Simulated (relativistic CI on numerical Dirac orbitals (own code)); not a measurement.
# Sg VII (Sg⁶⁺): levels and lines

The task is the spectrum of Sg⁶⁺: levels, purity of their labels, lifetimes and lines; further runs change one setting each.

Method: Dirac-Coulomb-Breit CI, KLI orbitals optimised for each configuration, model QED (radiative potential, 1s self-energy scaled to tabulated hydrogen-like ionisation energies). Code: relativistic CI on numerical Dirac orbitals (own code) version 4.

**1. The system**

```
ion                       : Sg⁶⁺ (Sg VII)
nuclear charge            : 106
electrons                 : 100
isotope                   : A = 269
first configuration typed : [Rn] 5f14
```

Outer shells as boxes (Hund's rule):

first configuration typed
```
[Rn] core
5f [↑↓][↑↓][↑↓][↑↓][↑↓][↑↓][↑↓]
```

**2. The main run**

Input settings:

```ini
atom Sg  Z=106  charge=6  electrons=100
nucleus A=269  rms_radius_fm=5.9666
hamiltonian dirac-coulomb  breit=on  qed=on  c_scale=1
orbitals kli  potential=per-configuration
slater_scale 1
correlation none
mixing on
configurations
  [Rn] 5f14
  [Xe] 4f14 5d10 5f14 6s2 6p5 6d
  [Rn] 5f13 6d
  [Rn] 5f13 7s
  [Xe] 4f14 5d10 5f14 6s2 6p5 6f
  [Rn] 5f13 5g
  [Xe] 4f14 5d10 5f14 6s2 6p5 7s
  [Rn] 5f13 7p
  [Xe] 4f14 5d10 5f14 6s2 6p5 6g
  [Xe] 4f14 5d10 5f14 6s 6p6 6d
  [Xe] 4f14 5d10 5f14 6s2 6p5 7p
  [Rn] 5f13 7d
  [Rn] 5f13 6f
  [Rn] 5f13 8s
  [Rn] 5f13 8p
  [Xe] 4f14 5d10 5f14 6s2 6p5 7d
  [Xe] 4f14 5d10 5f14 6s 6p6 6f
  [Xe] 4f14 5d10 5f14 6s2 6p5 8s
  [Rn] 5f13 7f
  [Rn] 5f13 9s
  [Xe] 4f14 5d10 5f14 6s2 6p5 8p
  [Xe] 4f14 5d10 5f14 6p6 6d2
  [Xe] 4f14 5d10 5f14 6p5 6d3
  [Xe] 4f14 5d10 5f13 6p6 6d3
  [Xe] 4f14 5d10 5f13 6p6 6d2 7s
  [Xe] 4f14 5d10 5f14 6p5 6d2 6f
  [Xe] 4f14 5d10 5f13 5g 6p6 6d2
  [Xe] 4f14 5d10 5f14 6p5 6d2 7s
end
```

The run is started by

```sh
python run_levels.py task.json out
```

The settings of every run stand in task.json; they run in order.

The program writes no log. Results of the run, from its result record (rounded, main fields):

```text
{
  "status": "converged",
  "levels [i, E_cm, J2, conf, term, w_term, jj, w_jj, g, tau_s, breit_cm, qed_cm]": [
    [0, 0, 0, "5f14 6s2 6p6", "1S", 0.9984, "closed", 0.9984, "-", "-", 0, 0],
    [1, 246762.02, 4, "5f13 6s2 6p6 6d", "3P*", 0.7756, "5f7/2^7 6d3/2", 0.9028, 1.419, "-", 1778, 314.3],
    [2, 254808.49, 10, "5f13 6s2 6p6 6d", "3H*", 0.5338, "5f7/2^7 6d3/2", 0.9866, 1.028, "-", 1800, 322.8],
    [3, 258798.82, 6, "5f13 6s2 6p6 6d", "3D*", 0.4362, "5f7/2^7 6d3/2", 0.9541, 1.172, "-", 1747, 304.1],
    [4, 261794.47, 8, "5f13 6s2 6p6 6d", "3G*", 0.3803, "5f7/2^7 6d3/2", 0.9469, 1.099, 0.7113, 1744, 312.3],
    [5, 267235.99, 2, "5f13 6s2 6p6 6d", "3P*", 0.5728, "5f7/2^7 6d5/2", 0.5231, 1.308, 3.541e-09, 789.5, 220.2],
    [6, 269648.75, 0, "5f14 6s2 6p5 6d", "3P*", 0.8822, "6p3/2^3 6d3/2", 0.8822, "-", 2.14, -491.7, -230.8],
    [7, 270710.24, 12, "5f13 6s2 6p6 6d", "3H*", 0.9998, "5f7/2^7 6d5/2", 0.9998, 1.166, 0.02083, 1422, 363],
    [8, 272300.19, 4, "5f13 6s2 6p6 6d", "1D*", 0.4635, "5f7/2^7 6d5/2", 0.8921, 1.056, 0.01247, 1407, 341.1],
    [9, 276474.2, 8, "5f13 6s2 6p6 6d", "3F*", 0.469, "5f7/2^7 6d5/2", 0.8014, 1.102, 0.01083, 1221, 325.3],
    [10, 279080.38, 6, "5f13 6s2 6p6 6d", "3D*", 0.4663, "5f7/2^7 6d5/2", 0.9435, 1.147, "-", 1380, 350.9],
    [11, 281045.47, 10, "5f13 6s2 6p6 6d", "3G*", 0.8339, "5f7/2^7 6d5/2", 0.9824, 1.166, 0.01231, 1420, 362.5],
    [12, 283649.18, 2, "5f14 6s2 6p5 6d", "3P*", 0.4746, "6p3/2^3 6d3/2", 0.6847, 1.156, 2.68e-09, -53.71, -118.6],
    [13, 283806.11, 8, "5f13 6s2 6p6 6d", "3H*", 0.6996, "5f5/2^5 5f7/2^8 6d3/2", 0.8801, 0.863, 0.003637, 935.4, 413.2],
    [14, 286487.06, 4, "5f13 6s2 6p6 6d", "3F*", 0.4265, "5f5/2^5 5f7/2^8 6d3/2", 0.9115, 0.8818, 0.003231, 793.4, 367.4],
    [15, 289397.68, 2, "5f13 6s2 6p6 6d", "1P*", 0.5245, "5f5/2^5 5f7/2^8 6d3/2", 0.7324, 0.9754, 2.868e-09, 533.6, 271.4],
    [16, 290157.11, 6, "5f14 6s2 6p5 6d", "3F*", 0.4956, "6p3/2^3 6d3/2", 0.8477, 1.07, "-", -417.1, -213.7],
    [17, 293893.61, 4, "5f14 6s2 6p5 6d", "3D*", 0.5061, "6p3/2^3 6d3/2", 0.7954, 1.162, 0.01544, -531.3, -239.9],
    [18, 293998.95, 6, "5f13 6s2 6p6 6d", "3G*", 0.6549, "5f5/2^5 5f7/2^8 6d3/2", 0.947, 0.8432, "-", 824.7, 391.8],
    [19, 294863.59, 0, "5f13 6s2 6p6 6d", "3P*", 0.8829, "5f5/2^5 5f7/2^8 6d5/2", 0.8829, "-", 0.00267, 413.7, 371.2],
    [20, 300705.18, 2, "5f13 6s2 6p6 6d", "3D*", 0.6262, "5f5/2^5 5f7/2^8 6d5/2", 0.9276, 0.8372, 5.066e-09, 539.1, 441.7],
    [21, 301057.31, 8, "5f14 6s2 6p5 6d", "3F*", 0.8089, "6p3/2^3 6d5/2", 0.8089, 1.224, 0.02247, -608.8, -135.5],
    [22, 302360.62, 10, "5f13 6s2 6p6 6d", "3H*", 0.4628, "5f5/2^5 5f7/2^8 6d5/2", 0.9901, 1.036, 0.001995, 505.1, 461.1],
    [23, 303644.81, 4, "5f13 6s2 6p6 6d", "3D*", 0.373, "5f5/2^5 5f7/2^8 6d5/2", 0.6968, 1.066, 0.002708, 60.21, 241.1],
    [24, 307068.45, 4, "5f14 6s2 6p5 6d", "1D*", 0.4081, "6p3/2^3 6d5/2", 0.5717, 1.035, 0.005568, -484.7, -47.92],
    [25, 309411.35, 6, "5f13 6s2 6p6 6d", "3F*", 0.4567, "5f5/2^5 5f7/2^8 6d5/2", 0.9443, 1.008, "-", 457, 428],
    [26, 310861.07, 8, "5f13 6s2 6p6 6d", "3G*", 0.4992, "5f5/2^5 5f7/2^8 6d5/2", 0.926, 1.058, 0.002283, 413.6, 417.5],
    [27, 316304.96, 6, "5f14 6s2 6p5 6d", "3D*", 0.5952, "6p3/2^3 6d5/2", 0.8642, 1.205, "-", -667.5, -117],
    [28, 318654.36, 8, "5f13 6s2 6p6 7s", "3F*", 0.9604, "5f7/2^7 7s", 0.9604, 1.249, 0.001441, 1781, 946.2],
    [29, 319789.4, 6, "5f13 6s2 6p6 7s", "1F*", 0.4444, "5f7/2^7 7s", 0.8557, 1.056, "-", 1485, 813.1],
    [30, 345376.14, 4, "5f14 6s2 6p5 7s", "3P*", 0.9738, "6p3/2^3 7s", 0.9738, 1.494, 0.001351, -602.5, 323.2],
    [31, 345898.8, 2, "5f14 6s2 6p5 7s", "1P*", 0.5108, "6p3/2^3 7s", 0.7833, 1.096, 1.198e-09, -636.8, 221.4],
    [32, 347142.35, 4, "5f13 6s2 6p6 7s", "3F*", 0.9957, "5f5/2^5 5f7/2^8 7s", 0.9957, 0.6648, 0.0009399, 967.7, 1093],
    [33, 348029.49, 6, "5f13 6s2 6p6 7s", "3F*", 0.5344, "5f5/2^5 5f7/2^8 7s", 0.9916, 1.044, "-", 955.5, 1088],
    [34, 371044.91, 2, "5f14 6s2 6p5 6d", "3D*", 0.2859, "6p3/2^3 6d5/2", 0.5397, 0.9334, 5.012e-12, -886.5, -88.19],
    [35, 393793.82, 6, "5f13 6s2 6p6 7p", "3D", 0.6043, "5f7/2^7 7p1/2", 0.9931, 1.218, 1.22e-10, 2269, 534.2],
    [36, 394550.03, 8, "5f13 6s2 6p6 7p", "3G", 0.436, "5f7/2^7 7p1/2", 0.9976, 1.076, 1.234e-10, 2260, 534.9],
    [37, 419245.75, 2, "5f14 6s2 6p5 7p", "3P", 0.4736, "6p3/2^3 7p1/2", 0.9848, 1.574, 1.222e-10, -258.1, -123],
    [38, 420512.55, 4, "5f14 6s2 6p5 7p", "3D", 0.4632, "6p3/2^3 7p1/2", 0.9095, 1.145, 1.302e-10, -119.2, -62.17],
    [39, 423173.32, 6, "5f13 6s2 6p6 7p", "3G", 0.7729, "5f5/2^5 5f7/2^8 7p1/2", 0.9952, 0.8157, 1.236e-10, 1340, 634.9],
    [40, 424835.42, 4, "5f13 6s2 6p6 7p", "3F", 0.3731, "5f5/2^5 5f7/2^8 7p1/2", 0.9338, 0.9192, 1.293e-10, 1234, 585.8],
    [41, 441519.08, 10, "5f13 6s2 6p6 7p", "3G", 0.9991, "5f7/2^7 7p3/2", 0.9991, 1.199, 6.707e-11, 1713, 525.4],
    [42, 442494.08, 4, "5f13 6s2 6p6 7p", "1D", 0.5541, "5f7/2^7 7p3/2", 0.973, 1.06, 6.935e-11, 1668, 509.6],
    [43, 443598.9, 6, "5f13 6s2 6p6 7p", "1F", 0.471, "5f7/2^7 7p3/2", 0.9807, 1.128, 6.792e-11, 1687, 517.3],
    [44, 445396.67, 8, "5f13 6s2 6p6 7p", "3F", 0.736, "5f7/2^7 7p3/2", 0.9981, 1.185, 6.714e-11, 1708, 523.6],
    "... 188 more rows left out ..."
  ],
  "lines, the strongest and those to the lowest levels [upper, lower, type, S_au, A_per_s, branching]": [
    [7, 2, "M1", 5.751, 47.98, 0.9994],
    [9, 2, "M1", 1.429, 43.56, 0.4717],
    [13, 2, "M1", 3.641, 266.1, 0.9677],
    [28, 1, "E2", 9.745, 232.9, 0.3356],
    [28, 2, "E2", 5.234, 69.09, 0.09958],
    [29, 2, "E2", 20.04, 371.5, "-"],
    [34, 0, "E1", 5.783, 1.995e+11, 1],
    [57, 2, "E1", 12.18, 3.813e+10, 0.9494],
    [58, 7, "E1", 16.51, 3.771e+10, 1],
    [66, 11, "E1", 11.69, 2.855e+10, 0.7842],
    [69, 0, "E1", 1.177, 1.23e+11, 0.9887],
    [89, 13, "E1", 9.462, 3.509e+10, 0.8717],
    [92, 22, "E1", 14.34, 3.705e+10, 0.9947],
    [128, 0, "E1", 1.214, 1.667e+11, 0.9625],
    [160, 0, "E1", 0.847, 1.479e+11, 0.945],
    [190, 0, "E1", 0.8964, 1.781e+11, 0.9534],
    [225, 16, "E1", 1.591, 8.811e+10, 0.3972],
    [227, 21, "E1", 2.229, 8.971e+10, 0.392]
  ],
  "n_levels_all": 2392,
  "total_energy [Ha]": -40606.798618,
  "configurations [conf, odd, states, E_av_cm, breit_Ha, qed_Ha, corr_Ha]": [
    ["5f14 6s2 6p6", 0, 1, 1143.51, 64.05, 46.13, "-"],
    ["5f14 6s2 6p5 6d", 1, 60, 379546, 64.04, 46.12, "-"],
    ["5f13 6s2 6p6 6d", 1, 140, 281945, 64.06, 46.13, "-"],
    ["5f13 6s2 6p6 7s", 1, 28, 330999, 64.06, 46.13, "-"],
    ["5f14 6s2 6p5 6f", 0, 84, 631308, 64.04, 46.12, "-"],
    ["5f13 6s2 6p6 5g", 1, 252, 644179, 64.06, 46.13, "-"],
    ["5f14 6s2 6p5 7s", 1, 12, 423276, 64.04, 46.13, "-"],
    ["5f13 6s2 6p6 7p", 0, 84, 439538, 64.06, 46.13, "-"],
    ["5f14 6s2 6p5 6g", 1, 108, 797849, 64.04, 46.12, "-"],
    ["5f14 6s 6p6 6d", 0, 20, 809317, 64.04, 46.11, "-"],
    ["5f14 6s2 6p5 7p", 0, 36, 530485, 64.04, 46.12, "-"],
    ["5f13 6s2 6p6 7d", 1, 140, 556584, 64.06, 46.13, "-"],
    ["5f13 6s2 6p6 6f", 0, 196, 541928, 64.06, 46.13, "-"],
    ["5f13 6s2 6p6 8s", 1, 28, 562595, 64.06, 46.13, "-"],
    "... 14 more rows left out ..."
  ],
  "radial 5f14 6s2 6p5 6d [Ha, bohr]": {"<r^-3>(6p)": 221.15, "<r^1>(6p)": 1.2961, "<r^2>(6p)": 1.8844, "<r^4>(6p)": 5.1622, "zeta(6p)": 0.68752, "<r^-3>(6d)": 19.2, "<r^1>(6d)": 1.7315, "<r^2>(6d)": 3.3568, "<r^4>(6d)": 16.457, "F2(6p,6d)": 0.29191, "G1(6p,6d)": 0.32081, "G3(6p,6d)": 0.20525, "zeta(6d)": 0.032455},
  "ionisation_energy [eV]": 105.284
}
```

Run time: 5.7 s. Hardware: 1 thread of Arm Neoverse V1, shared host.

Lowest levels:

| level | energy (cm⁻¹) | LS purity (%) | jj purity (%) | radiative lifetime (s) |
| --- | --- | --- | --- | --- |
| 6p6 1S0 | 0.0 | 100 | 100 | - |
| 5f13 6s2 6p6 6d 3P°2 | 246762 | 78 | 90 | - |
| 5f13 6s2 6p6 6d [5f7/2^7 6d3/2] J=5° | 254808 | 53 | 99 | - |
| 5f13 6s2 6p6 6d [5f7/2^7 6d3/2] J=3° | 258799 | 44 | 95 | - |
| 5f13 6s2 6p6 6d [5f7/2^7 6d3/2] J=4° | 261794 | 38 | 95 | 0.71 |
| 5f13 6s2 6p6 6d 3P°1 | 267236 | 57 | 52 | 3.5e-09 |
| 6p5 6d 3P°0 | 269649 | 88 | 88 | 2.1 |
| 5f13 6s2 6p6 6d 3H°6 | 270710 | 100 | 100 | 0.021 |
| 5f13 6s2 6p6 6d [5f7/2^7 6d5/2] J=2° | 272300 | 46 | 89 | 0.012 |
| 5f13 6s2 6p6 6d [5f7/2^7 6d5/2] J=4° | 276474 | 47 | 80 | 0.011 |
| 5f13 6s2 6p6 6d [5f7/2^7 6d5/2] J=3° | 279080 | 47 | 94 | - |
| 5f13 6s2 6p6 6d 3G°5 | 281045 | 83 | 98 | 0.012 |
| 6p5 6d [6p3/2^3 6d3/2] J=1° | 283649 | 47 | 68 | 2.7e-09 |
| 5f13 6s2 6p6 6d 3H°4 | 283806 | 70 | 88 | 0.0036 |

Where the configurations lie:

| configuration | levels among the lowest 60 | parity | lowest (cm⁻¹) | highest (cm⁻¹) |
| --- | --- | --- | --- | --- |
| 6p6 | 1 | even | 0.0 | 0.0 |
| 5f13 6s2 6p6 6d | 20 | odd | 246762 | 310861 |
| 6p5 6d | 9 | odd | 269649 | 513566 |
| 5f13 6s2 6p6 7s | 4 | odd | 318654 | 348029 |
| 6p5 7s | 2 | odd | 345376 | 345899 |
| 5f13 6s2 6p6 7p | 12 | even | 393794 | 474437 |
| 6p5 7p | 6 | even | 419246 | 477943 |
| 5f13 6s2 6p6 6f | 6 | even | 523322 | 528086 |

Strongest E1 lines among the lowest 233 of 2392 levels, by gA:

| upper | lower | wavelength (nm) | A (1/s) |
| --- | --- | --- | --- |
| 6s 6p6 6d 3D3 | 6p5 6d 3F°4 | 19.30 | 8.97e+10 |
| 6p5 6d [6p3/2^3 6d5/2] J=1° | 6p6 1S0 | 26.95 | 2e+11 |
| 5f13 6s2 6p6 6f 3I7 | 5f13 6s2 6p6 6d 3H°6 | 38.96 | 3.77e+10 |
| 5f13 6s2 6p6 5g [5f5/2^5 5f7/2^8 5g7/2] J=1° | 6p6 1S0 | 15.04 | 1.78e+11 |
| 6p5 7d 1P°1 + 3D° | 6p6 1S0 | 17.01 | 1.67e+11 |
| 5f13 6s2 6p6 6f [5f7/2^7 6f5/2] J=6 | 5f13 6s2 6p6 6d [5f7/2^7 6d3/2] J=5° | 36.79 | 3.81e+10 |
| 5f13 6s2 6p6 6f [5f5/2^5 5f7/2^8 6f7/2] J=6 | 5f13 6s2 6p6 6d [5f5/2^5 5f7/2^8 6d5/2] J=5° | 39.22 | 3.7e+10 |
| 5f13 6s2 6p6 5g [5f7/2^7 5g9/2] J=1° | 6p6 1S0 | 15.70 | 1.48e+11 |
| 6s 6p6 6d 3D2 | 6p5 6d [6p3/2^3 6d3/2] J=3° | 19.41 | 8.81e+10 |
| 5f13 6s2 6p6 6f 3I5 | 5f13 6s2 6p6 6d 3H°4 | 36.76 | 3.51e+10 |

**3. Without the Breit term**

Changes to the settings of step 2:

```diff
@@ -2,3 +2,3 @@
 nucleus A=269  rms_radius_fm=5.9666
-hamiltonian dirac-coulomb  breit=on  qed=on  c_scale=1
+hamiltonian dirac-coulomb  breit=off  qed=on  c_scale=1
 orbitals kli  potential=per-configuration
```

Main fields:

```text
{
  "status": "converged",
  "levels [i, E_cm, J2, conf, term, w_term, w_jj]": [
    [0, 0, 0, "5f14 6s2 6p6", "1S", 0.9979, 0.9979],
    [1, 245059.64, 4, "5f13 6s2 6p6 6d", "3P*", 0.7737, 0.907],
    [2, 253086.62, 10, "5f13 6s2 6p6 6d", "3H*", 0.5327, 0.987],
    [3, 257125.35, 6, "5f13 6s2 6p6 6d", "3D*", 0.438, 0.9585],
    [4, 260124.53, 8, "5f13 6s2 6p6 6d", "3G*", 0.3851, 0.9523],
    [5, 266484.31, 2, "5f13 6s2 6p6 6d", "3P*", 0.5932, 0.5577],
    [6, 269368.33, 12, "5f13 6s2 6p6 6d", "3H*", 0.9998, 0.9998],
    [7, 270212.89, 0, "5f14 6s2 6p5 6d", "3P*", 0.8716, 0.8716],
    [8, 270968.52, 4, "5f13 6s2 6p6 6d", "1D*", 0.4685, 0.8985],
    [9, 275317.76, 8, "5f13 6s2 6p6 6d", "3F*", 0.4861, 0.8237],
    [10, 277772.27, 6, "5f13 6s2 6p6 6d", "3D*", 0.4623, 0.9509],
    [11, 279705.12, 10, "5f13 6s2 6p6 6d", "3G*", 0.8355, 0.9832],
    [12, 282950.97, 8, "5f13 6s2 6p6 6d", "3H*", 0.7124, 0.8907],
    [13, 283791.77, 2, "5f14 6s2 6p5 6d", "3P*", 0.4667, 0.6913],
    [14, 285754.47, 4, "5f13 6s2 6p6 6d", "3F*", 0.4405, 0.9332],
    [15, 288963.77, 2, "5f13 6s2 6p6 6d", "1P*", 0.4854, 0.7206],
    "... 217 more rows left out ..."
  ],
  "n_levels_all": 2392,
  "total_energy [Ha]": -40670.849907,
  "configurations [conf, odd, states, E_av_cm, breit_Ha, qed_Ha, corr_Ha]": [
    ["5f14 6s2 6p6", 0, 1, 1445.84, 64.05, 46.13, "-"],
    ["5f14 6s2 6p5 6d", 1, 60, 381538, 64.04, 46.12, "-"],
    ["5f13 6s2 6p6 6d", 1, 140, 280829, 64.06, 46.13, "-"],
    ["5f13 6s2 6p6 7s", 1, 28, 329561, 64.06, 46.13, "-"],
    ["5f14 6s2 6p5 6f", 0, 84, 633585, 64.04, 46.12, "-"],
    ["5f13 6s2 6p6 5g", 1, 252, 643254, 64.06, 46.13, "-"],
    ["5f14 6s2 6p5 7s", 1, 12, 424966, 64.04, 46.13, "-"],
    ["5f13 6s2 6p6 7p", 0, 84, 438103, 64.06, 46.13, "-"],
    ["5f14 6s2 6p5 6g", 1, 108, 800069, 64.04, 46.12, "-"],
    ["5f14 6s 6p6 6d", 0, 20, 811674, 64.04, 46.11, "-"],
    ["5f14 6s2 6p5 7p", 0, 36, 532199, 64.04, 46.12, "-"],
    ["5f13 6s2 6p6 7d", 1, 140, 555562, 64.06, 46.13, "-"],
    ["5f13 6s2 6p6 6f", 0, 196, 541078, 64.06, 46.13, "-"],
    ["5f13 6s2 6p6 8s", 1, 28, 561434, 64.06, 46.13, "-"],
    "... 14 more rows left out ..."
  ],
  "ionisation_energy [eV]": 105.077
}
```

Wall time 5 s (1 thread of Arm Neoverse V1, shared host).

Shifts of the excitation energies against the main run, counted from its lowest level (cm⁻¹):

| level | main run | shift |
| --- | --- | --- |
| 5f13 6s2 6p6 6d 3P°2 | 246762 | -1702.4 |
| 5f13 6s2 6p6 6d [5f7/2^7 6d3/2] J=5° | 254808 | -1721.9 |
| 5f13 6s2 6p6 6d [5f7/2^7 6d3/2] J=3° | 258799 | -1673.5 |
| 5f13 6s2 6p6 6d [5f7/2^7 6d3/2] J=4° | 261794 | -1669.9 |
| 5f13 6s2 6p6 6d 3P°1 | 267236 | -751.7 |
| 6p5 6d 3P°0 | 269649 | +564.1 |
| 5f13 6s2 6p6 6d 3H°6 | 270710 | -1341.9 |
| 5f13 6s2 6p6 6d [5f7/2^7 6d5/2] J=2° | 272300 | -1331.7 |
| 5f13 6s2 6p6 6d [5f7/2^7 6d5/2] J=4° | 276474 | -1156.4 |
| 5f13 6s2 6p6 6d [5f7/2^7 6d5/2] J=3° | 279080 | -1308.1 |
| 5f13 6s2 6p6 6d 3G°5 | 281045 | -1340.4 |
| 6p5 6d [6p3/2^3 6d3/2] J=1° | 283649 | +142.6 |

**4. The first configuration alone**

Input settings:

```ini
atom Sg  Z=106  charge=6  electrons=100
nucleus A=269  rms_radius_fm=5.9666
hamiltonian dirac-coulomb  breit=on  qed=on  c_scale=1
orbitals kli  potential=per-configuration
slater_scale 1
correlation none
mixing on
configurations
  [Rn] 5f14
end
```

Main fields:

```text
{
  "status": "converged",
  "levels [i, E_cm, J2, conf, term, w_term, w_jj]": [
    [0, 0, 0, "6p6", "1S", 1, 1]
  ],
  "n_levels_all": 1,
  "total_energy [Ha]": -40606.793407,
  "configurations [conf, odd, states, E_av_cm, breit_Ha, qed_Ha, corr_Ha]": [
    ["6p6", 0, 1, 0, 64.05, 46.13, "-"]
  ]
}
```

It took 0.16 s on 1 thread of Arm Neoverse V1, shared host.

**5. What each setting moved**

| run | time | mean size of shift, levels followed (cm⁻¹) | lowest level | ionisation energy (eV) |
| --- | --- | --- | --- | --- |
| main run | 5.7 s | 0 | 6p6 1S0 | 105.28 |
| without the Breit term | 5 s | 1225 | 6p6 1S0 | 105.08 |
| the first configuration alone | 0.16 s | - | 6p6 1S0 | - |

The tabulated theoretical ionisation energy (NIST) is 109 eV.

**6. Summary of results**

```
                                                                         quantity                                       value
                                                                     lowest level                                     6p6 1S0
                                                                 first excitation           5f13 6s2 6p6 6d 3P°2, 246762 cm⁻¹
                                                 lowest level of the other parity           5f13 6s2 6p6 6d 3P°2, 246762 cm⁻¹
                                                              levels in the model                                        2392
fastest E1 line (by rate) to the lowest level among the lowest 233 of 2392 levels  26.95 nm, from 6p5 6d [6p3/2^3 6d5/2] J=1°
                                                                ionisation energy                                   105.28 eV
                                  ionisation energy, tabulated theoretical (NIST)                                      109 eV
```

6p6 1S0 comes out lowest; its LS label holds 100 % and its jj label 100 %; over the low levels the means are 63 and 89 %, so jj coupling describes them better. The ionisation energy from the two ground configurations alone is 3.4 % below the tabulated theoretical value. Of the changes tried, the run «without the Breit term» moves the low levels most, by 1225 cm⁻¹ on average. Low levels that differ in the count of f electrons can be misplaced by several ten thousand cm⁻¹. Lifetimes count radiative decay inside the model alone.
